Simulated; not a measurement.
# Ta15N12O4 defect cell: relaxing cell and atoms

Aim: for Ta15N12O4 defect cell, one run (relaxing cell and atoms).

Program: an electronic-structure code. Level of theory: DFT PBE, scalar-relativistic, plane waves, PAW. These are calculated values, not measurements.

## (1) The structure to begin with

It takes space group P1 (No. 1, triclinic). Conventional cell: a = 7.621 Å, b = 7.621 Å, c = 7.621 Å, α = 109.47°, β = 109.47°, γ = 109.47°. Ta (site symmetry 1) has 3 N at 2.20 Å and 3 O at 2.20 Å in its first shell of neighbours. Around Ta (site symmetry 1) lie 4 N at 2.20 Å and 2 O at 2.20 Å. Ta (site symmetry 1) has 5 N at 2.20 Å and 1 O at 2.20 Å in its first shell of neighbours. Ta (site symmetry 1) has 6 N at 2.20 Å in its first shell of neighbours. Only part of the 31 independent sites is listed.

As a file:

```
CELL_PARAMETERS angstrom
-4.40000 4.40000 4.40000
4.40000 -4.40000 4.40000
4.40000 4.40000 -4.40000
ATOMIC_POSITIONS crystal
Ta 0.00000 0.25000 0.75000
Ta 0.00000 0.50000 0.50000
Ta 0.00000 0.75000 0.25000
Ta 0.00000 0.00000 0.00000
Ta 0.25000 0.25000 0.50000
Ta 0.25000 0.50000 0.25000
Ta 0.50000 0.75000 0.75000
Ta 0.25000 0.75000 0.00000
Ta 0.50000 0.00000 0.50000
Ta 0.50000 0.25000 0.25000
Ta 0.75000 0.50000 0.75000
Ta 0.50000 0.50000 0.00000
Ta 0.75000 0.75000 0.50000
Ta 0.75000 0.00000 0.25000
Ta 0.75000 0.25000 0.00000
N 0.50000 0.75000 0.25000
N 0.50000 0.00000 0.00000
N 0.50000 0.25000 0.75000
N 0.50000 0.50000 0.50000
N 0.75000 0.75000 0.00000
N 0.75000 0.00000 0.75000
N 0.00000 0.25000 0.25000
N 0.00000 0.75000 0.75000
N 0.25000 0.00000 0.25000
N 0.00000 0.00000 0.50000
N 0.25000 0.50000 0.75000
N 0.25000 0.75000 0.50000
O 0.75000 0.50000 0.25000
O 0.75000 0.25000 0.50000
O 0.00000 0.50000 0.00000
O 0.25000 0.25000 0.00000
```

## (2) Relaxing cell and atoms: Ta15N12O4 defect cell, no spin

input.yaml

```yaml
crystal:
  lattice:
    - [-4.4, 4.4, 4.4]
    - [4.4, -4.4, 4.4]
    - [4.4, 4.4, -4.4]
  atoms:
    - { symbol: Ta, position: [0.0, 0.25, 0.75] }
    - { symbol: Ta, position: [0.0, 0.5, 0.5] }
    - { symbol: Ta, position: [0.0, 0.75, 0.25] }
    - { symbol: Ta, position: [0.0, 0.0, 0.0] }
    - { symbol: Ta, position: [0.25, 0.25, 0.5] }
    - { symbol: Ta, position: [0.25, 0.5, 0.25] }
    - { symbol: Ta, position: [0.5, 0.75, 0.75] }
    - { symbol: Ta, position: [0.25, 0.75, 0.0] }
    - { symbol: Ta, position: [0.5, 0.0, 0.5] }
    - { symbol: Ta, position: [0.5, 0.25, 0.25] }
    - { symbol: Ta, position: [0.75, 0.5, 0.75] }
    - { symbol: Ta, position: [0.5, 0.5, 0.0] }
    - { symbol: Ta, position: [0.75, 0.75, 0.5] }
    - { symbol: Ta, position: [0.75, 0.0, 0.25] }
    - { symbol: Ta, position: [0.75, 0.25, 0.0] }
    - { symbol: "N", position: [0.5, 0.75, 0.25] }
    - { symbol: "N", position: [0.5, 0.0, 0.0] }
    - { symbol: "N", position: [0.5, 0.25, 0.75] }
    - { symbol: "N", position: [0.5, 0.5, 0.5] }
    - { symbol: "N", position: [0.75, 0.75, 0.0] }
    - { symbol: "N", position: [0.75, 0.0, 0.75] }
    - { symbol: "N", position: [0.0, 0.25, 0.25] }
    - { symbol: "N", position: [0.0, 0.75, 0.75] }
    - { symbol: "N", position: [0.25, 0.0, 0.25] }
    - { symbol: "N", position: [0.0, 0.0, 0.5] }
    - { symbol: "N", position: [0.25, 0.5, 0.75] }
    - { symbol: "N", position: [0.25, 0.75, 0.5] }
    - { symbol: O, position: [0.75, 0.5, 0.25] }
    - { symbol: O, position: [0.75, 0.25, 0.5] }
    - { symbol: O, position: [0.0, 0.5, 0.0] }
    - { symbol: O, position: [0.25, 0.25, 0.0] }
scf:
  occupations: { method: gaussian, width: 0.1 }
output:
  forces: true
  stress: false
  eigenvalues: true
  write_density: true
  write_potential: true
  elf: true
  volumetric_format: npy
hamiltonian:
  xc: pbe
relax:
  f_tol: 0.01
  max_steps: 60
  cell: { stress_tol: 0.05 }
kpoints:
  mp_grid: { grid: [6, 6, 6] }
```

Command:

```bash
dft run input.yaml --threads 8 --pin off --max-ram 14336MiB --backend cpu --events-out ev --progress --plain --runs-dir out
```

Standard output:

```text
Warning: RAYON_NUM_THREADS=8 ignored (pool sized by the plan → 8); use --threads N
Engine: dft, aarch64-unknown-linux-gnu
Pseudopotentials: kind: paw
Pseudopotential: Ta, paw, valence charge 13, recommended cutoff 420 eV (normal), Ta.paw
Pseudopotential: N, paw, valence charge 5, recommended cutoff 420 eV (normal), N.paw
Pseudopotential: O, paw, valence charge 6, recommended cutoff 420 eV (normal), O.paw
Functional definition: PBE
  parameter kappa = 0.804
  parameter beta = 0.06672455060314922
  exchange = pbe_x(kappa = kappa, mu = beta*pi^2/3)
  correlation = pbe_c(beta = beta)
Crystal: 31 atoms, lattice volume = 340.736 Å³
Basis set: ecut = 420 eV, 6699 PW (Γ), exchange–correlation on 108×108×108 points (8 copies of the dense FFT grid, shifted against one another)
Bands: 171, of which v1, the nominal top of the filled ones, is band 140 counted from 1 (139 counted from 0)
Symmetry: 1 space group operations
Space group: P1 (ITA 1), of the structure as read, at distance tolerance 7.0e-5 Å
k-points: 112 of 216 (time reversal used)
Non-local potential: Ta, projectors of the file, l = 0: 3, l = 1: 2, l = 2: 2, l = 3: 1
Non-local potential: N, projectors of the file, l = 0: 2, l = 1: 2, l = 2: 1
Non-local potential: O, projectors of the file, l = 0: 2, l = 1: 2, l = 2: 1
PAW form: soft (Blöchl's): semilocal exchange-correlation on the pseudo side does not see the compensation charge
PAW one-centre angular grid: Ta, 590 points (default); XC on 64 Gauss nodes
PAW one-centre angular grid: N, 110 points (default); XC on 64 Gauss nodes
PAW one-centre angular grid: O, 110 points (default); XC on 64 Gauss nodes
Initial density: superposition of atomic densities (neutral atoms: chi_scale 0, normalization atom), corrected by the library's trained network
Initial wavefunctions: pseudopotential atomic-orbital guess
Functional: x = pbe(κ = 0.804, μ = 0.2195149727645171), c = pbe(β = 0.06672455060314922)
SCF iter   1: F=—  HF=-155880.446192 eV  |F-HF|=—  |Δ(HF+E_count)|=         —  Δρ=5.98e-3  dr2=2.02e-1  ethr=1.77e-3  ⟨swp⟩=6.6  Hψ=73978  notcnv=0  defer=5
preconditioner: auto → Kerker (q_TF=auto, 2.639 Å⁻¹)  [metal: Δε(μ)=0.002 eV  Ē_g=9.819 eV  σ=0.100 eV  W_gap=0.01  n_scr=86 (ndim 8)  ℏωp=25.4 eV  f_vac=0.009  D(μ)=16.82/eV (n_scr^D=140)]
SCF iter   2: F=—  HF=-155880.417975 eV  |F-HF|=—  |Δ(HF+E_count)|=   2.82e-2  Δρ=3.21e-3  dr2=6.79e-2  ethr=7.24e-5  ⟨swp⟩=2.0  Hψ=28629  notcnv=0  defer=8
SCF iter   3: F=—  HF=-155880.410323 eV  |F-HF|=—  |Δ(HF+E_count)|=   7.65e-3  Δρ=5.56e-4  dr2=2.30e-3  ethr=2.43e-5  ⟨swp⟩=2.0  Hψ=22121  notcnv=0  defer=8
SCF iter   4: F=—  HF=-155880.410134 eV  |F-HF|=—  |Δ(HF+E_count)|=   1.89e-4  Δρ=2.16e-4  dr2=2.86e-4  ethr=8.25e-7  ⟨swp⟩=2.0  Hψ=25735  notcnv=0  defer=8
SCF iter   5: F=—  HF=-155880.410178 eV  |F-HF|=—  |Δ(HF+E_count)|=   4.44e-5  Δρ=7.42e-5  dr2=4.53e-5  ethr=1.02e-7  ⟨swp⟩=2.1  Hψ=26259  notcnv=0  defer=8
SCF iter   6: F=—  HF=-155880.409967 eV  |F-HF|=—  |Δ(HF+E_count)|=   2.12e-4  Δρ=3.72e-5  dr2=1.56e-5  ethr=1.62e-8  ⟨swp⟩=2.0  Hψ=27742  notcnv=0  defer=9
SCF iter   7: F=—  HF=-155880.409972 eV  |F-HF|=—  |Δ(HF+E_count)|=   5.04e-6  Δρ=1.68e-5  dr2=2.87e-6  ethr=5.58e-9  ⟨swp⟩=2.0  Hψ=25341  notcnv=0  defer=9
SCF iter   8: F=—  HF=-155880.409972 eV  |F-HF|=—  |Δ(HF+E_count)|=   1.65e-7  Δρ=7.12e-6  dr2=3.40e-7  ethr=1.03e-9  ⟨swp⟩=2.0  Hψ=25400  notcnv=0  defer=9
SCF iter   9: F=-155880.409972 eV  HF=-155880.409972 eV  |F-HF|=7.60e-9  |Δ(HF+E_count)|=   5.51e-8  Δρ=1.98e-6  dr2=2.03e-8  ethr=3.58e-11  ⟨swp⟩=18.4  Hψ=155836  notcnv=0
SCF 1 converged in 9 iterations: F = -155880.409972 eV  dr2 = 2.03e-8
relax step   1: F+E_penalty+E_count = -155880.40997174 eV  Δ(F+E_penalty+E_count) = +0.000e0 eV  max|allowed force component| = 1.824e0 eV/Å  Δτ_max = 0.0000 Å  P = +0.557 GPa  Ω = 340.736 Å³  (9 SCF iters, dr2 threshold 1.00e-7 eV, accepted)
[... from here on, the SCF cycles and remarks between the steps are left out, and one step in 5 is shown ...]
relax step   2: F+E_penalty+E_count = -155881.87563621 eV  Δ(F+E_penalty+E_count) = -1.466e0 eV  max|allowed force component| = 1.039e0 eV/Å  Δτ_max = 0.1230 Å  P = +0.888 GPa  Ω = 340.087 Å³  energy of the carried Pulay correction = +2.144e-3 eV  (7 SCF iters, dr2 threshold 3.10e-6 eV, accepted)
relax step   5: F+E_penalty+E_count = -155883.00350449 eV  Δ(F+E_penalty+E_count) = -1.459e-2 eV  max|allowed force component| = 1.551e0 eV/Å  Δτ_max = 0.1911 Å  P = -1.928 GPa  Ω = 351.169 Å³  energy of the carried Pulay correction = -3.392e-2 eV  (8 SCF iters, dr2 threshold 3.10e-6 eV, accepted)
relax step  10: F+E_penalty+E_count = -155885.25542708 eV  Δ(F+E_penalty+E_count) = -3.076e-1 eV  max|allowed force component| = 9.022e-1 eV/Å  Δτ_max = 0.1953 Å  P = +2.690 GPa  Ω = 344.081 Å³  energy of the carried Pulay correction = -1.099e-2 eV  (9 SCF iters, dr2 threshold 3.10e-6 eV, accepted)
relax step  15: F+E_penalty+E_count = -155886.28811357 eV  Δ(F+E_penalty+E_count) = -2.127e-2 eV  max|allowed force component| = 8.961e-2 eV/Å  Δτ_max = 0.0280 Å  P = +0.142 GPa  Ω = 351.553 Å³  energy of the carried Pulay correction = -3.514e-2 eV  (7 SCF iters, dr2 threshold 3.10e-6 eV, accepted)
relax step  20: F+E_penalty+E_count = -155886.29380411 eV  Δ(F+E_penalty+E_count) = +8.250e-5 eV  max|allowed force component| = 8.326e-3 eV/Å  Δτ_max = 0.0063 Å  P = -0.010 GPa  Ω = 351.945 Å³  energy of the carried Pulay correction = -3.640e-2 eV  (8 SCF iters, dr2 threshold 1.34e-8 eV, accepted)
relax step  25: F+E_penalty+E_count = -155886.56693473 eV  Δ(F+E_penalty+E_count) = -7.310e-3 eV  max|allowed force component| = 5.077e-2 eV/Å  Δτ_max = 0.0226 Å  P = +0.068 GPa  Ω = 354.005 Å³  energy of the carried Pulay correction = -6.126e-3 eV  (12 SCF iters, accepted)
relax step  30: F+E_penalty+E_count = -155886.57521988 eV  Δ(F+E_penalty+E_count) = -7.701e-3 eV  max|allowed force component| = 4.436e-3 eV/Å  Δτ_max = 0.0000 Å  P = +0.045 GPa  Ω = 354.093 Å³  stress off target by 1.03e-1 GPa  SCF on the basis re-selected at this cell (its energy is not comparable with the rows above)  (6 SCF iters)
relax step  35: F+E_penalty+E_count = -155886.57526570 eV  Δ(F+E_penalty+E_count) = -2.964e-4 eV  max|allowed force component| = 3.196e-3 eV/Å  Δτ_max = 0.0000 Å  P = +0.002 GPa  Ω = 354.197 Å³  stress off target by 5.57e-3 GPa  SCF on the basis re-selected at this cell (its energy is not comparable with the rows above)  (5 SCF iters)
[... 1 line left out ...]
SCF converged after 5 iterations
Free energy (F): -155886.575266 eV
Harris-Foulkes:  -155886.575266 eV  (|F-HF|=0.00e0)
Internal energy: -155886.549022 eV  (E = F + TS)
E sigma→0 (E₀):  -155886.562144 eV
Entropy (-TS):   -0.026243 eV (-0.847 meV/atom)
Fermi energy:    18.826976 eV
--- Per-component energies (eV) ---
  E_band       = -1202.152076
  E_kinetic    = 7776.796106
  E_local      = -11153.691190  (includes V_loc(G=0)·N_el)
  E_nonlocal   = 951.164371
  E_hartree    = 3830.340721
  E_xc         = -4303.220734
  E_vxc        = -4368.397574  (∫ρ·V_xc dr)
  E_paw        = -128109.367793  (= ΣΔE_a)
  E_vpaw       = -2068.718489  (= ΣTr[D̂ρ^β])
  E_aug_tail   = 0.013354  (compensation charges beyond the density's cutoff)
  E_ewald      = -24878.583856
  E_smearing   = -0.026243  (= −TS)
  E_closure    = 0.000000  (closes the sum)
  Σ components = -155886.575266   (vs F -155886.575266, Δ=0.00e0)
--- Forces (eV/Å), atoms counted from 1 ---
  atom   1  Ta    -0.00113505    -0.00000609    -0.00061361
  atom   2  Ta    -0.00032471    -0.00043756     0.00208045
  atom   3  Ta     0.00025758    -0.00122236    -0.00075570
  atom   4  Ta     0.00101898    -0.00089091    -0.00001094
  atom   5  Ta    -0.00144339    -0.00007434    -0.00005433
  atom   6  Ta     0.00152598    -0.00090670    -0.00091633
  atom   7  Ta     0.00251116     0.00064654     0.00057959
  atom   8  Ta     0.00192334     0.00042017    -0.00018319
  atom   9  Ta     0.00015463     0.00037893     0.00067181
  atom  10  Ta    -0.00319585    -0.00066327    -0.00146416
  atom  11  Ta     0.00044663     0.00144485    -0.00049033
  atom  12  Ta    -0.00130134     0.00078360     0.00083001
  atom  13  Ta     0.00107809    -0.00038243    -0.00008754
  atom  14  Ta    -0.00135367    -0.00047372     0.00084311
  atom  15  Ta    -0.00057426    -0.00065510     0.00031558
  atom  16  N     -0.00022964    -0.00099001     0.00005890
  atom  17  N      0.00009607     0.00086972     0.00002992
  atom  18  N      0.00016471    -0.00033622    -0.00024087
  atom  19  N      0.00009054    -0.00104076    -0.00104601
  atom  20  N      0.00097209    -0.00070795     0.00051477
  atom  21  N      0.00000620     0.00002852     0.00171814
  atom  22  N     -0.00042058     0.00185353    -0.00080214
  atom  23  N      0.00009870     0.00096463     0.00057383
  atom  24  N     -0.00055530    -0.00010155    -0.00147095
  atom  25  N     -0.00040506    -0.00049735     0.00012506
  atom  26  N      0.00014620     0.00078941     0.00010822
  atom  27  N     -0.00017115     0.00029991     0.00005907
  atom  28  O      0.00162614     0.00027785     0.00058561
  atom  29  O     -0.00045515    -0.00052196    -0.00080935
  atom  30  O     -0.00078226     0.00020180     0.00018793
  atom  31  O      0.00023097     0.00094836    -0.00033487
  max |Σ_I F_I| component: 1.69e-6 eV/Å
--- Stress (GPa, compression-positive) ---
       -0.001492       0.000987       0.000444
        0.000987       0.001173      -0.001689
        0.000444      -0.001689       0.004922
  P = ⅓ Tr σ = 0.0015 GPa (0.015 kbar)
--- Band table (eV; the first three rows and the last of 112) ---
[... 4 lines left out ...]
--- Relaxed structure (32 steps of the walk, 27 accepted, 3 SCFs on fresh bases) ---
  F+E_penalty+E_count = -155886.57526570 eV   max|allowed force component| = 3.196e-3 eV/Å   (the final SCF, on the basis selected at the relaxed cell)
  cell:  # Å, volume = 354.1974 Å³
    - [-4.178787240306343, 4.211325621433499, 4.968662619534314]
    - [4.274625353326971, -4.193461486956588, 5.046636598078031]
    - [4.1604045106456065, 4.175078757295852, -4.950798485057402]
  atoms:
    - { symbol: Ta, position: [0.01669320181417841, 0.25466378890602326, 0.7465756745359744] }
    - { symbol: Ta, position: [-0.004579470539786727, 0.4953577499823901, 0.5042676212959347] }
    - { symbol: Ta, position: [0.03293323774893492, 0.7780605486227087, 0.2585638087616752] }
    - { symbol: Ta, position: [-0.024693056176972247, -0.012497700669721123, 0.0036811283875787374] }
    - { symbol: Ta, position: [0.23229124530843231, 0.2388359925851826, 0.5083882793027502] }
    - { symbol: Ta, position: [0.26433438232256423, 0.5069085345208257, 0.24446246623668097] }
    - { symbol: Ta, position: [0.5023891903385224, 0.7572570952598359, 0.7402297516052994] }
    - { symbol: Ta, position: [0.25139081624464155, 0.7527389905917375, -0.0020230173945196437] }
    - { symbol: Ta, position: [0.47873638891621684, -0.026247649287507127, 0.5087007323915207] }
    - { symbol: Ta, position: [0.4997118034168575, 0.2520246748605302, 0.23668228448133968] }
    - { symbol: Ta, position: [0.7636355956996526, 0.5122072578552149, 0.739443718204537] }
    - { symbol: Ta, position: [0.49459435551128705, 0.49499601049514963, 0.0014685573784844188] }
    - { symbol: Ta, position: [0.7549698227249231, 0.757280031205245, 0.5079886124413167] }
    - { symbol: Ta, position: [0.7609404105449367, 0.008733129513695148, 0.24835081738079742] }
    - { symbol: Ta, position: [0.7174127350528656, 0.2200979341165309, 0.0023424290406409516] }
    - { symbol: N, position: [0.5455996368439973, 0.7963547630930101, 0.2538537813074753] }
    - { symbol: N, position: [0.4734066522658291, -0.02257432846980087, -0.004387261722779978] }
    - { symbol: N, position: [0.5280285752563583, 0.27396680611055646, 0.7512284783948646] }
    - { symbol: N, position: [0.4544852176194717, 0.4492302095989362, 0.4959548497239912] }
    - { symbol: N, position: [0.7308666806570278, 0.7235006131421258, -0.0012278986840005904] }
    - { symbol: N, position: [0.7957949996560837, 0.04316801426303921, 0.7484286262694112] }
    - { symbol: N, position: [0.043630616612554074, 0.3019059469385971, 0.2494124237050414] }
    - { symbol: N, position: [0.008712656062379224, 0.7627189330709521, 0.7558459054118427] }
    - { symbol: N, position: [0.2623445439453193, 0.014695366412937103, 0.2560044310206945] }
    - { symbol: N, position: [-0.0079024687428213, -0.01702820248252382, 0.5039731002122719] }
    - { symbol: N, position: [0.2904879707849178, 0.5437345059145122, 0.7486033392601376] }
    - { symbol: N, position: [0.2400314342537772, 0.7397153200193376, 0.4932440798631721] }
    - { symbol: O, position: [0.8169376465905656, 0.5678093494423139, 0.2594212435000502] }
    - { symbol: O, position: [0.6885992906288494, 0.1936290031744899, 0.49452856630590736] }
    - { symbol: O, position: [-0.06069835454260472, 0.4430106364058078, -0.006332054243681329] }
    - { symbol: O, position: [0.19891424318104287, 0.19574667480787036, 0.0023255256255934613] }
```

Wall time 1.7 h (8 threads of Arm Neoverse V2, shared host); peak memory 6.6 GiB.

The steps of the relaxation:

| step | energy from step 1 (eV/cell) | largest force component (eV/Å) | pressure (GPa) | volume (Å³) |
| --- | --- | --- | --- | --- |
| 1 | 0.0000 | 1.8239 | 0.56 | 340.74 |
| 2 | -1.4657 | 1.0387 | 0.89 | 340.09 |
| 3 | -2.1780 | 0.7981 | 2.16 | 342.70 |
| 4 | -2.5789 | 0.7193 | -1.19 | 348.15 |
| 5 | -2.5935 | 1.5512 | -1.93 | 351.17 |
| 6 | -3.0685 | 1.2550 | -3.40 | 348.85 |
| 7 | -3.5830 | 1.3659 | 6.45 | 337.27 |
| 8 | -4.0372 | 0.5996 | -0.23 | 345.03 |
| 9 | -4.5378 | 0.4025 | 1.14 | 343.97 |
| 10 | -4.8455 | 0.9022 | 2.69 | 344.08 |
| 11 | -5.4505 | 0.9997 | 0.53 | 350.43 |
| 12 | -5.6854 | 0.4442 | -0.52 | 351.16 |
| 13 | -5.8045 | 0.4617 | 0.11 | 351.49 |
| 14 | -5.8569 | 0.1974 | 0.52 | 350.74 |
| 15 | -5.8781 | 0.0896 | 0.14 | 351.55 |
| 16 | -5.8823 | 0.0647 | 0.06 | 351.69 |
| 17 | -5.8834 | 0.0393 | 0.00 | 351.86 |
| 18 | -5.8825 | 0.0563 | 0.03 | 351.98 |
| 19 | -5.8839 | 0.0147 | 0.00 | 351.88 |
| 20 | -5.8838 | 0.0083 | -0.01 | 351.95 |
| 21 | -6.1372 | 0.0150 | 0.72 | 351.95 |
| 22 | -6.0099 | 0.5963 | -0.10 | 355.37 |
| 23 | -6.1497 | 0.1522 | -0.56 | 354.48 |
| 24 | -6.1172 | 0.3026 | -0.01 | 354.42 |
| 25 | -6.1570 | 0.0508 | 0.07 | 354.01 |
| 26 | -6.1496 | 0.1646 | 0.11 | 354.10 |
| 27 | -6.1574 | 0.0171 | -0.02 | 354.09 |
| 28 | -6.1574 | 0.0129 | 0.00 | 354.11 |
| 29 | -6.1575 | 0.0047 | 0.01 | 354.09 |
| 30 | -6.1652 | 0.0044 | 0.04 | 354.09 |
| 31 | -6.1651 | 0.0113 | 0.01 | 354.14 |
| 32 | -6.1648 | 0.0129 | -0.05 | 354.25 |
| 33 | -6.1647 | 0.0215 | -0.01 | 354.26 |
| 34 | -6.1650 | 0.0032 | 0.00 | 354.20 |
| 35 | -6.1653 | 0.0032 | 0.00 | 354.20 |

Step 1 is the start. Steps 21, 30, 35 each repeat the geometry before them on a plane-wave basis chosen anew, so the energy can jump there without any move. Steps 18, 22, 24, 26, 33 were tried and not accepted.

|  | before | after | change |
| --- | --- | --- | --- |
| a (Å) | 7.621 | 7.739 | +1.5 % |
| b (Å) | 7.621 | 7.831 | +2.8 % |
| c (Å) | 7.621 | 7.697 | +1.0 % |
| α (°) | 109.47 | 114.20 | +4.3 % |
| β (°) | 109.47 | 114.18 | +4.3 % |
| γ (°) | 109.47 | 99.93 | -8.7 % |
| volume (Å³/atom) | 10.99 | 11.43 | +4.0 % |
| shortest distance (Å) | 2.200 | 2.040 | -7.3 % |
| space group (0.01 Å) | P1 | P1 | same |

Density in a lattice plane of the grid's cell (edges 7.74 and 7.83 Å, at 0.001 of the third edge), which holds Ta and N and O.

Values in e/Å³, 12 rows by 12 columns:
```
3.30 0.47 0.21 0.21 0.37 1.53 1.89 0.47 0.25 0.25 0.38 2.91
0.30 0.24 0.74 3.13 1.72 0.35 0.25 0.21 0.43 0.73 0.38 0.32
0.21 0.26 2.83 3.27 3.14 0.22 0.12 0.23 1.78 3.35 0.90 0.24
0.20 0.23 1.21 2.64 0.64 0.24 0.20 0.30 1.51 2.29 0.54 0.23
0.28 0.16 0.22 0.26 0.25 0.72 2.63 1.12 0.33 0.26 0.19 0.31
2.29 0.27 0.21 0.25 0.32 3.24 3.37 2.67 0.17 0.09 0.33 3.06
2.62 0.31 0.27 0.25 0.28 1.73 3.19 0.69 0.19 0.14 0.72 5.85
0.29 0.19 0.33 0.30 0.16 0.21 0.32 0.28 0.57 1.13 0.46 0.61
0.10 0.30 2.68 2.50 0.26 0.15 0.22 0.48 4.24 4.34 1.12 0.14
0.18 0.63 5.49 3.22 0.25 0.15 0.22 0.52 3.91 3.85 0.56 0.22
2.07 0.65 0.65 0.31 0.15 0.44 0.82 0.42 0.50 0.46 0.30 0.89
3.95 1.48 0.14 0.09 0.24 2.22 3.36 0.79 0.26 0.28 0.50 4.18
```
Columns run along the first of these edges and rows up along the second, over one cell in 12 and 12 even steps from the bottom left corner. Atoms in the plane (fractional): Ta at (0.98, 0.99), Ta at (0.25, 0.75), Ta at (0.49, 0.49), Ta at (0.72, 0.22), N at (0.47, 0.98), N at (0.73, 0.72), O at (0.94, 0.44), O at (0.20, 0.20).

ELF in the same plane.

Values, 12 rows by 12 columns:
```
0.72 0.18 0.17 0.10 0.33 0.77 0.75 0.50 0.25 0.37 0.14 0.67
0.22 0.21 0.28 0.71 0.57 0.26 0.34 0.20 0.50 0.68 0.38 0.16
0.53 0.24 0.69 0.03 0.74 0.09 0.08 0.31 0.80 0.23 0.72 0.36
0.42 0.28 0.46 0.68 0.26 0.19 0.09 0.29 0.81 0.74 0.60 0.28
0.27 0.14 0.27 0.33 0.31 0.29 0.69 0.40 0.33 0.38 0.15 0.31
0.77 0.25 0.47 0.78 0.32 0.71 0.03 0.71 0.09 0.04 0.40 0.80
0.81 0.29 0.38 0.57 0.28 0.54 0.72 0.28 0.15 0.07 0.68 0.62
0.34 0.14 0.28 0.26 0.12 0.17 0.39 0.34 0.24 0.45 0.22 0.59
0.05 0.35 0.79 0.78 0.32 0.32 0.73 0.31 0.69 0.40 0.43 0.07
0.08 0.57 0.62 0.80 0.30 0.13 0.35 0.21 0.69 0.68 0.24 0.18
0.62 0.21 0.63 0.42 0.10 0.59 0.76 0.36 0.19 0.32 0.30 0.33
0.17 0.55 0.07 0.05 0.48 0.77 0.26 0.68 0.36 0.72 0.33 0.65
```
Columns run along the first of these edges and rows up along the second, over one cell in 12 and 12 even steps from the bottom left corner. Atoms in the plane (fractional): Ta at (0.98, 0.99), Ta at (0.25, 0.75), Ta at (0.49, 0.49), Ta at (0.72, 0.22), N at (0.47, 0.98), N at (0.73, 0.72), O at (0.94, 0.44), O at (0.20, 0.20).

Both are smooth fields of the valence electrons: close to the nuclei they are not physical.

Outside the cores ELF peaks at 0.86 in the shell around N, 0.7 Å from N; 0.86 in the shell around O, 0.6 Å from O; 0.86 beside N, off the lines to its neighbours, 0.6 Å from N.

## (3) Summary of results

| step | energy (eV) | gap on the mesh (eV) | time |
| --- | --- | --- | --- |
| 2 | -155886.562 | 0.00 | 1.7 h |

Spin-orbit coupling is left out for Ta. Spin polarisation is off in the runs that give these values; a magnetic solution could lie lower.
